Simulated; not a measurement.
# TiGe: response at fixed volumes, part 2 of 2

This session takes TiGe and sets out to find the volume at zero pressure and see how it responds at chosen volumes.

DFT PBEsol, scalar-relativistic, plane waves, PAW. The steps go on from the part before. This is a trial structure built by rule; it need not be a known or stable form of this composition.

**7. Elastic constants at 1.000 V0**

Input file input.yaml:

```yaml
crystal:
  lattice:
    - [0.0, 2.5615, 2.5615]
    - [2.5615, 0.0, 2.5615]
    - [2.5615, 2.5615, 0.0]
  atoms:
    - { symbol: Ti, position: [0.0, 0.0, 0.0] }
    - { symbol: Ge, position: [0.5, 0.5, 0.5] }
basis:
  ecutwfc: 420
kpoints:
  mp_grid: { grid: [10, 10, 10] }
hamiltonian:
  xc: pbesol
scf:
  occupations: { method: fermi_dirac, width: 0.15 }
output:
  forces: true
  stress: true
  eigenvalues: true
elastic:
  mode: relaxed_ion
  amplitude: 0.005
```

Launch:

```
$ dft run input.yaml --threads 4 --pin off --max-ram 12288MiB --backend cpu --events-out ev --progress --plain --runs-dir out
```

Log:

```text
Warning: RAYON_NUM_THREADS=4 ignored (pool sized by the plan → 4); use --threads N
band count auto-derived: 18 (N_el = 26.0; filled up to band 13; 17 by the electrons, moments and atoms)
Engine: dft, aarch64-unknown-linux-gnu
Pseudopotentials: kind: paw
Pseudopotential: Ti, paw, valence charge 12, recommended cutoff 420 eV (normal), Ti.paw
Pseudopotential: Ge, paw, valence charge 14, recommended cutoff 420 eV (normal), Ge.paw
Functional definition: PBEsol
  exchange = pbesol_x
  correlation = pbesol_c
Crystal: 2 atoms, lattice volume = 33.613 Å³
Basis set: ecut = 420 eV, 645 PW (Γ), exchange–correlation on 50×50×50 points (8 copies of the dense FFT grid, shifted against one another)
Bands: 18, of which v1, the nominal top of the filled ones, is band 13 counted from 1 (12 counted from 0)
Symmetry: 48 space group operations
Space group: Fm-3m (ITA 225), of the structure as read, at distance tolerance 3.2e-5 Å
k-points: 47 of 1000
Non-local potential: Ti, projectors of the file, l = 0: 3, l = 1: 2, l = 2: 3, l = 3: 1
Non-local potential: Ge, projectors of the file, l = 0: 2, l = 1: 2, l = 2: 3, l = 3: 1
PAW form: soft (Blöchl's): semilocal exchange-correlation on the pseudo side does not see the compensation charge
PAW frozen core: Ti, regenerated for the run's functional, and the local potential with it (the file was generated under x = pbe(κ = 0.804, μ = 0.2195149727645171), c = pbe(β = 0.06672455060314922))
PAW frozen core: Ge, regenerated for the run's functional, and the local potential with it (the file was generated under x = pbe(κ = 0.804, μ = 0.2195149727645171), c = pbe(β = 0.06672455060314922))
PAW one-centre angular grid: Ti, 590 points (default); XC on 64 Gauss nodes
PAW one-centre angular grid: Ge, 590 points (default); XC on 64 Gauss nodes
Initial density: superposition of atomic densities (neutral atoms: chi_scale 0, normalization atom), corrected by the library's trained network
Initial wavefunctions: pseudopotential atomic-orbital guess
Functional: x = pbesol(κ = 0.804, μ = 0.12345679012345678), c = pbesol(β = 0.046)
SCF iter   1: F=—  HF=-6728.496983 eV  |F-HF|=—  |Δ(HF+E_count)|=         —  Δρ=9.66e-3  dr2=3.78e-2  ethr=1.77e-3  ⟨swp⟩=4.8  Hψ=3465  notcnv=0
preconditioner: auto → Kerker (q_TF=auto, 2.614 Å⁻¹)  [metal: Δε(μ)=0.064 eV  Ē_g=17.682 eV  σ=0.150 eV  W_gap=0.11  n_scr=14 (ndim 8)  ℏωp=27.2 eV  f_vac=0.000  D(μ)=0.70/eV (n_scr^D=0)]
SCF iter   2: F=—  HF=-6728.491420 eV  |F-HF|=—  |Δ(HF+E_count)|=   5.56e-3  Δρ=5.28e-3  dr2=1.24e-2  ethr=1.46e-4  ⟨swp⟩=1.0  Hψ=1222  notcnv=0
SCF iter   3: F=—  HF=-6728.489108 eV  |F-HF|=—  |Δ(HF+E_count)|=   2.31e-3  Δρ=5.73e-4  dr2=1.57e-4  ethr=4.78e-5  ⟨swp⟩=1.9  Hψ=917  notcnv=0
SCF iter   4: F=—  HF=-6728.489085 eV  |F-HF|=—  |Δ(HF+E_count)|=   2.26e-5  Δρ=2.80e-4  dr2=2.53e-5  ethr=6.03e-7  ⟨swp⟩=2.0  Hψ=1247  notcnv=0
SCF iter   5: F=—  HF=-6728.489071 eV  |F-HF|=—  |Δ(HF+E_count)|=   1.39e-5  Δρ=7.35e-5  dr2=1.44e-6  ethr=9.74e-8  ⟨swp⟩=2.0  Hψ=1262  notcnv=0
SCF iter   6: F=—  HF=-6728.489073 eV  |F-HF|=—  |Δ(HF+E_count)|=   2.03e-6  Δρ=1.62e-5  dr2=1.19e-7  ethr=5.53e-9  ⟨swp⟩=2.0  Hψ=1259  notcnv=0
SCF iter   7: F=—  HF=-6728.489073 eV  |F-HF|=—  |Δ(HF+E_count)|=   2.29e-8  Δρ=2.20e-6  dr2=8.36e-10  ethr=4.57e-10  ⟨swp⟩=2.0  Hψ=1268  notcnv=0
SCF iter   8: F=—  HF=-6728.489073 eV  |F-HF|=—  |Δ(HF+E_count)|=  2.06e-10  Δρ=4.27e-7  dr2=6.83e-11  ethr=3.21e-12  ⟨swp⟩=2.4  Hψ=1346  notcnv=0
SCF iter   9: F=—  HF=-6728.489073 eV  |F-HF|=—  |Δ(HF+E_count)|=  4.55e-12  Δρ=7.51e-8  dr2=1.68e-12  ethr=2.63e-13 (applied; sched 1.00e-12)  ⟨swp⟩=2.1  Hψ=1069  notcnv=0
SCF iter  10: F=-6728.489073 eV  HF=-6728.489073 eV  |F-HF|=9.09e-13  |Δ(HF+E_count)|=  9.09e-13  Δρ=9.77e-9  dr2=2.22e-14  ethr=1.00e-12  ⟨swp⟩=4.0  Hψ=2481  notcnv=0
SCF 1 converged in 10 iterations: F = -6728.489073 eV  dr2 = 2.22e-14
Crystal: 2 atoms, lattice volume = 33.277 Å³
Basis set: ecut = 420 eV, 637 PW (Γ), exchange–correlation on 50×50×50 points (8 copies of the dense FFT grid, shifted against one another)
Symmetry: 16 space group operations
k-points: 102 of 1000
Initial density: handed on by an earlier stage of this run
Initial wavefunctions: those handed on with the density
[... 2 lines left out ...]
preconditioner: auto → Kerker (q_TF=auto, 2.618 Å⁻¹)  [metal: Δε(μ)=0.048 eV  Ē_g=17.603 eV  σ=0.150 eV  W_gap=0.08  n_scr=14 (ndim 8)  ℏωp=27.3 eV  f_vac=0.000  D(μ)=0.72/eV (n_scr^D=0)]
[... 9 lines left out ...]
SCF 2 converged in 10 iterations: F = -6728.485583 eV  dr2 = 8.91e-15
Crystal: 2 atoms, lattice volume = 33.950 Å³
[... 2 lines left out ...]
preconditioner: auto → Kerker (q_TF=auto, 2.610 Å⁻¹)  [metal: Δε(μ)=0.022 eV  Ē_g=17.535 eV  σ=0.150 eV  W_gap=0.04  n_scr=14 (ndim 8)  ℏωp=27.0 eV  f_vac=0.000  D(μ)=0.74/eV (n_scr^D=0)]
[... 7 lines left out ...]
SCF 3 converged in 8 iterations: F = -6728.486766 eV  dr2 = 3.52e-14
Crystal: 2 atoms, lattice volume = 33.782 Å³
[... 1 line left out ...]
preconditioner: auto → Kerker (q_TF=auto, 2.612 Å⁻¹)  [metal: Δε(μ)=0.016 eV  Ē_g=17.558 eV  σ=0.150 eV  W_gap=0.03  n_scr=14 (ndim 8)  ℏωp=27.1 eV  f_vac=0.000  D(μ)=0.73/eV (n_scr^D=0)]
[... 3 lines left out ...]
SCF 4 converged in 4 iterations: F = -6728.488602 eV  dr2 = 8.27e-14
Crystal: 2 atoms, lattice volume = 33.445 Å³
[... 1 line left out ...]
preconditioner: auto → Kerker (q_TF=auto, 2.616 Å⁻¹)  [metal: Δε(μ)=0.010 eV  Ē_g=17.605 eV  σ=0.150 eV  W_gap=0.02  n_scr=14 (ndim 8)  ℏωp=27.2 eV  f_vac=0.000  D(μ)=0.72/eV (n_scr^D=0)]
[... 5 lines left out ...]
SCF 5 converged in 6 iterations: F = -6728.488098 eV  dr2 = 2.87e-14
Symmetry: 8 space group operations
k-points: 171 of 1000
[... 2 lines left out ...]
preconditioner: auto → Kerker (q_TF=auto, 2.614 Å⁻¹)  [metal: Δε(μ)=0.013 eV  Ē_g=17.579 eV  σ=0.150 eV  W_gap=0.02  n_scr=14 (ndim 8)  ℏωp=27.2 eV  f_vac=0.000  D(μ)=0.73/eV (n_scr^D=0)]
[... 8 lines left out ...]
SCF 6 converged in 9 iterations: F = -6728.488978 eV  dr2 = 1.58e-14
[... 2 lines left out ...]
preconditioner: auto → Kerker (q_TF=auto, 2.614 Å⁻¹)  [metal: Δε(μ)=0.014 eV  Ē_g=17.579 eV  σ=0.150 eV  W_gap=0.02  n_scr=14 (ndim 8)  ℏωp=27.2 eV  f_vac=0.000  D(μ)=0.73/eV (n_scr^D=0)]
[... 6 lines left out ...]
SCF 7 converged in 7 iterations: F = -6728.488978 eV  dr2 = 1.31e-14
SCF iter   1: F=—  HF=-6728.489049 eV  |F-HF|=—  |Δ(HF+E_count)|=         —  Δρ=9.06e-5  dr2=5.67e-8  ethr=1.00e-12  ⟨swp⟩=9.1  Hψ=19976  notcnv=0
preconditioner: auto → Kerker (q_TF=auto, 2.614 Å⁻¹)  [metal: Δε(μ)=0.013 eV  Ē_g=17.583 eV  σ=0.150 eV  W_gap=0.02  n_scr=14 (ndim 8)  ℏωp=27.2 eV  f_vac=0.000  D(μ)=0.73/eV (n_scr^D=0)]
SCF iter   2: F=—  HF=-6728.489049 eV  |F-HF|=—  |Δ(HF+E_count)|=   8.65e-7  Δρ=4.60e-5  dr2=1.46e-8  ethr=1.00e-12  ⟨swp⟩=2.0  Hψ=6442  notcnv=0
SCF iter   3: F=—  HF=-6728.489050 eV  |F-HF|=—  |Δ(HF+E_count)|=   3.00e-7  Δρ=5.71e-8  dr2=5.22e-13  ethr=1.00e-12  ⟨swp⟩=2.0  Hψ=5093  notcnv=0
SCF iter   4: F=—  HF=-6728.489050 eV  |F-HF|=—  |Δ(HF+E_count)|=  9.09e-13  Δρ=2.66e-8  dr2=1.01e-13  ethr=1.00e-12  ⟨swp⟩=4.0  Hψ=9958  notcnv=0
SCF iter   5: F=-6728.489050 eV  HF=-6728.489050 eV  |F-HF|=0.00e0  |Δ(HF+E_count)|=  9.09e-13  Δρ=1.50e-8  dr2=3.70e-14  ethr=1.00e-12  ⟨swp⟩=3.9  Hψ=8415  notcnv=0
SCF 8 converged in 5 iterations: F = -6728.489050 eV  dr2 = 3.70e-14
SCF iter   1: F=—  HF=-6728.489049 eV  |F-HF|=—  |Δ(HF+E_count)|=         —  Δρ=9.06e-5  dr2=5.67e-8  ethr=1.00e-12  ⟨swp⟩=9.0  Hψ=20773  notcnv=0
SCF iter   2: F=—  HF=-6728.489049 eV  |F-HF|=—  |Δ(HF+E_count)|=   8.65e-7  Δρ=4.60e-5  dr2=1.46e-8  ethr=1.00e-12  ⟨swp⟩=2.0  Hψ=6442  notcnv=0
SCF iter   3: F=—  HF=-6728.489050 eV  |F-HF|=—  |Δ(HF+E_count)|=   3.00e-7  Δρ=5.71e-8  dr2=5.29e-13  ethr=1.00e-12  ⟨swp⟩=2.0  Hψ=5093  notcnv=0
SCF iter   4: F=—  HF=-6728.489050 eV  |F-HF|=—  |Δ(HF+E_count)|=  1.82e-12  Δρ=2.66e-8  dr2=1.02e-13  ethr=1.00e-12  ⟨swp⟩=4.0  Hψ=9957  notcnv=0
SCF iter   5: F=-6728.489050 eV  HF=-6728.489050 eV  |F-HF|=0.00e0  |Δ(HF+E_count)|=  9.09e-13  Δρ=1.50e-8  dr2=3.76e-14  ethr=1.00e-12  ⟨swp⟩=3.9  Hψ=8405  notcnv=0
SCF 9 converged in 5 iterations: F = -6728.489050 eV  dr2 = 3.76e-14
SCF converged after 10 iterations
Free energy (F): -6728.489073 eV
Harris-Foulkes:  -6728.489073 eV  (|F-HF|=9.09e-13)
Internal energy: -6728.431964 eV  (E = F + TS)
E sigma→0 (E₀):  -6728.460519 eV
Entropy (-TS):   -0.057109 eV (-28.554 meV/atom)
Fermi energy:    12.853363 eV
--- Per-component energies (eV) ---
  E_band       = -246.472650
  E_kinetic    = 386.430667
  E_local      = -2940.170726  (includes V_loc(G=0)·N_el)
  E_nonlocal   = 429.678691
  E_hartree    = 1274.598498
  E_xc         = -173.482138
  E_vxc        = -188.592544  (∫ρ·V_xc dr)
  E_paw        = -3001.160639  (= ΣΔE_a)
  E_vpaw       = -483.016228  (= ΣTr[D̂ρ^β])
  E_aug_tail   = 0.000498  (compensation charges beyond the density's cutoff)
  E_ewald      = -2705.384135
  E_core_change = 1.057321  (= ΣΔE_core)
  E_smearing   = -0.057109  (= −TS)
  E_closure    = -0.000000  (closes the sum)
  Σ components = -6728.489073   (vs F -6728.489073, Δ=0.00e0)
--- Forces (eV/Å), atoms counted from 1 ---
  atom   1  Ti    -0.00000000     0.00000000     0.00000000
  atom   2  Ge     0.00000000    -0.00000000    -0.00000000
  max |Σ_I F_I| component: 3.79e-29 eV/Å
--- Stress (GPa, compression-positive) ---
        0.227480       0.000000       0.000000
        0.000000       0.227480      -0.000000
       -0.000000      -0.000000       0.227480
  P = ⅓ Tr σ = 0.2275 GPa (2.275 kbar)
--- Band table (eV; the first three rows and the last of 47) ---
  k-point 0: bands = ["-43.8916", "-20.2460", "-20.2460", "-20.2460", "-10.9858", "-10.9858", "-10.9436", "-10.9436", "-10.9436", "1.8876", "12.9682", "12.9682", "12.9682", "13.4779", "13.4779", "16.2598", "16.2598", "16.2598"]
  k-point 1: bands = ["-43.8908", "-20.2554", "-20.2479", "-20.2479", "-10.9831", "-10.9831", "-10.9429", "-10.9422", "-10.9422", "2.0586", "12.5955", "12.8711", "12.8711", "13.2689", "13.2689", "15.7951", "16.7843", "16.7843"]
  k-point 2: bands = ["-43.8887", "-20.2798", "-20.2527", "-20.2527", "-10.9762", "-10.9762", "-10.9410", "-10.9385", "-10.9385", "2.5579", "11.4703", "12.2281", "12.2281", "13.4627", "13.4627", "15.2079", "17.8326", "17.8326"]
  k-point 46: bands = ["-43.8806", "-20.3124", "-20.2971", "-20.2861", "-10.9816", "-10.9632", "-10.9408", "-10.9299", "-10.9189", "4.9902", "9.6412", "10.1950", "10.9201", "14.4396", "14.7627", "14.7645", "15.1744", "15.9016"]
--- Elastic constants: 2 strain directions × 4 members + reference (group order 48) ---
  dense FFT box of the reference and of every strained cell: 25×25×25
  strains applied: 11, 23; error gains: componentwise 1.00 (the most a stress slope's error grows in a printed constant), spectral 1.73 (1 for all six strains in a standard setting)
  C = ∂σ_k/∂η_j (tension-positive GPa; Voigt order 11 22 33 23 13 12):
       276.144     42.147     42.147     -0.000      0.000     -0.000
        42.147    276.144     42.147     -0.000     -0.000      0.000
        42.147     42.147    276.144      0.000      0.000     -0.000
         0.000      0.000      0.000      9.120     -0.000      0.000
         0.000     -0.000     -0.000      0.000      9.120      0.000
        -0.000      0.000      0.000     -0.000     -0.000      9.120
  reference stress σ⁰ (GPa):     -0.227     -0.227     -0.227      0.000      0.000     -0.000
  C* (energy form; C + prestress term) asymmetry max|C*_kj − C*_jk| = 2.132e-14 GPa — a small one proves nothing (zero by symmetry where the batch's group is 432, −43m or m−3m); a large one is finite-difference/SCF noise where every solve meets its electron count
  moduli (Voigt/Reuss/Hill, GPa): K = 120.15/120.15/120.15   G = 52.27/14.45/33.36   E = 91.60   ν = 0.373
  mechanically stable: yes (min eigenvalue of sym C = 9.12 GPa)
  strain η (Voigt 11):  stress-route row diagonal C_11 = 276.14 GPa, energy-path curvature d²(F+E_count+ΔE)/dδ²/Ω₀ = 275.91 GPa
    cells at ±δ against ±2δ: C11 276.30 and 276.75 GPa, apart by 0.16 % of the column's largest entry
         δ    σ_11 (GPa)             F (eV)   n_scf  n_hpsi   n_pw
    -1.000e-2      -3.1600       -6728.4855830      10   36326    662   relax 0 steps, max|allowed force component| 2.29e-29 eV/Å
    -5.000e-3      -1.6502       -6728.4880977       6   36108    666   relax 0 steps, max|allowed force component| 4.46e-29 eV/Å
     5.000e-3       1.1128       -6728.4886025       4   26247    678   relax 0 steps, max|allowed force component| 9.66e-30 eV/Å
     1.000e-2       2.3749       -6728.4867658       8   29562    678   relax 0 steps, max|allowed force component| 3.16e-30 eV/Å
  strain η (Voigt 23):  stress-route row diagonal C_44 = 9.12 GPa, energy-path curvature d²(F+E_count+ΔE)/dδ²/Ω₀ = 9.19 GPa
    cells at ±δ against ±2δ: C44 9.12 and 9.14 GPa, apart by 0.14 % of the column's largest entry
         δ    σ_23 (GPa)             F (eV)   n_scf  n_hpsi   n_pw
    -1.000e-2      -0.0914       -6728.4889781       9   57066    670   relax 0 steps, max|allowed force component| 2.35e-29 eV/Å
    -5.000e-3      -0.0456       -6728.4890497       5   53062    670   relax 0 steps, max|allowed force component| 1.42e-29 eV/Å
     5.000e-3       0.0456       -6728.4890497       5   52276    670   relax 0 steps, max|allowed force component| 4.97e-29 eV/Å
     1.000e-2       0.0914       -6728.4889781       7   46415    670   relax 0 steps, max|allowed force component| 3.12e-29 eV/Å
```

It took 9.5 s on 4 threads of Arm Neoverse V2, shared host; peak memory 0.43 GiB.

Derived from the tensor and the density, 5.953 g/cm³, with v_l = √((B+4G/3)/ρ), v_t = √(G/ρ), v_m = [(2/v_t³+1/v_l³)/3]^(−1/3) and Θ = (ħ/k_B)·v_m·(6π²n/V)^(1/3):

| quantity | value |
| --- | --- |
| bulk modulus B | 120.1 GPa |
| shear modulus G | 33.4 GPa |
| B/G | 3.60 |
| universal anisotropy index | 13.09 |
| sound speeds v_l, v_t | 5259, 2367 m/s |
| Debye temperature Θ | 310 K |

Young's modulus by Cartesian direction:

```tsv
direction	E (GPa)
(1, 0, 0)	265
(0, 1, 0)	265
(0, 0, 1)	265
(1, 1, 0)	34
(1, 0, 1)	34
(0, 1, 1)	34
(1, 1, 1)	27
```

**8. What came out**

This closing draws on all 2 parts.

```
                                            quantity                     value
reference volume V0, last point of the coarse search  16.81 Å³/atom at 0.0 GPa
                           pressure, gap at 1.000 V0     0.2 GPa, none (metal)
                                  optical modes at Γ                  302 cm⁻¹
                         C11, C12, C44 (relaxed-ion)            276, 42, 9 GPa
                        B, G, E (Hill) (relaxed-ion)           120, 33, 92 GPa
                         Poisson ratio (relaxed-ion)                      0.37
                                   Debye temperature                     310 K
```

**Reading.** No zone-centre mode is imaginary. That tests stability at Γ alone. It is stable against strain: the least eigenvalue of C is 9 GPa. B/G = 3.60 lies over 1.75, which by Pugh's rule of thumb suggests ductile behaviour; Young's modulus ranges from about 27 to 265 GPa with direction. For a metal these values are sensitive to the k mesh.
